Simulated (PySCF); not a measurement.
# CH3FO2Si (SMILES O=C(O)[SiH2]F): TPSSh/6-311++G(2d,2p)

Aim: the vertical ionisation energy of CH3FO2Si at TPSSh/6-311++G(2d,2p), from 2 runs. 

Program for the calculation: PySCF 2.14.0.

**1. Starting point**

CH3FO2Si: 8 atoms, total charge 0, spin state singlet. As SMILES, `O=C(O)[SiH2]F`. The shape is that of a GFN2-xTB optimisation. This is one conformer, not always the lowest.

Bond lengths: O1–C2 1.204 Å, C2–O3 1.336 Å, C2–Si4 1.921 Å, Si4–F5 1.608 Å, O3–H6 0.974 Å, Si4–H7 1.450 Å, Si4–H8 1.452 Å. Angles: O1–C2–O3 122.2°, O1–C2–Si4 127.1°, O3–C2–Si4 110.7°, C2–Si4–F5 105.3°, C2–O3–H6 111.6°, C2–Si4–H7 110.8°, C2–Si4–H8 109.6°, F5–Si4–H7 106.1°, F5–Si4–H8 105.5°, H7–Si4–H8 118.5°.

**2. The energy at TPSSh/6-311++G(2d,2p)**

Contents of calc.py:

```python
from pyscf import gto, dft

mol = gto.M(
    atom=[
    ('O', (-1.497250, 0.128150, 1.221910)),
    ('C', (-0.423090, 0.231260, 0.687420)),
    ('O', (0.617480, 0.817270, 1.286840)),
    ('Si', (0.062020, -0.384820, -1.066720)),
    ('F', (1.135060, -1.557250, -0.823650)),
    ('H', (0.393350, 1.110690, 2.187680)),
    ('H', (-1.070190, -1.007260, -1.724490)),
    ('H', (0.782620, 0.661960, -1.768980)),
],
    basis='6-311++g(2d,2p)',
    max_memory=1860,
    verbose=4,
)

calc0 = dft.RKS(mol)
calc0.xc = 'tpssh'
calc0.grids.level = 4
calc0.conv_tol = 1e-10
calc0.kernel()
if not calc0.converged:
    calc0 = calc0.newton().run(calc0.mo_coeff, calc0.mo_occ)

e_tot = calc0.e_tot
print('E(%s) = %.9f' % ('TPSSH', e_tot))
```

Launch:

```bash
$ OMP_NUM_THREADS=1 python calc.py
```

What it wrote:

```text
PySCF version 2.14.0

[... 79 lines left out ...]
converged SCF energy = -579.877813252095
E(TPSSH) = -579.877813252
```

Run time: 1.8 min. Hardware: 1 thread of Arm Neoverse V1, shared host; peak memory 1.5 GiB.

**3. The doublet cation at the same level**

Contents of run.py:

```python
from pyscf import gto, dft

mol = gto.M(
    atom='''
O       -1.497250       0.128150       1.221910
C       -0.423090       0.231260       0.687420
O        0.617480       0.817270       1.286840
Si       0.062020      -0.384820      -1.066720
F        1.135060      -1.557250      -0.823650
H        0.393350       1.110690       2.187680
H       -1.070190      -1.007260      -1.724490
H        0.782620       0.661960      -1.768980
''',
    verbose=4,
    basis='6-311++g(2d,2p)',
    spin=1,
    charge=1,
    max_memory=1860,
)

mf = dft.UKS(mol, xc='tpssh')
mf.conv_tol = 1e-10
mf.grids.level = 4
mf.kernel()
if not mf.converged:
    mf = mf.newton().run(mf.mo_coeff, mf.mo_occ)

energy = mf.e_tot
print('E(%s) = %.9f' % ('TPSSH', energy))
```

Launch:

```bash
$ OMP_NUM_THREADS=1 python run.py
```

What it wrote:

```text
PySCF version 2.14.0

[... 56 lines left out ...]
WARN: HOMO -0.333786563906432 >= LUMO -0.333786563906434
[... 62 lines left out ...]
converged SCF energy = -579.498170243265  <S^2> = 0.75561805  2S+1 = 2.0056102
E(TPSSH) = -579.498170243
```

Wall time 4.2 min (1 thread of Arm Neoverse V1, shared host); peak memory 1.5 GiB.

**4. What came out**

At TPSSh/6-311++G(2d,2p):

| quantity | value |
| --- | --- |
| singlet CH3FO2Si: total energy | -579.87781 Eh |
| singlet CH3FO2Si: dipole moment | 1.60 D |
| singlet CH3FO2Si: HOMO energy | -7.32 eV |
| singlet CH3FO2Si: LUMO energy | -1.94 eV |
| singlet CH3FO2Si: HOMO–LUMO gap | 5.38 eV |
| doublet cation: total energy | -579.49817 Eh |
| doublet cation: HOMO energy (highest over α and β) | -14.99 eV |
| doublet cation: LUMO energy (lowest over α and β) | -13.30 eV |
| doublet cation: ⟨S²⟩ | 0.756 |
| vertical ionisation energy (to the doublet cation) | 10.331 eV |

The vertical ionisation energy comes to 10.33 eV (997 kJ/mol). The negative HOMO energy of the first species, 7.32 eV, lies 3.01 eV below that difference. Mulliken charges (singlet CH3FO2Si) run from -0.45 on F5 to +1.06 on Si4; in a basis this large or diffuse they mean little.
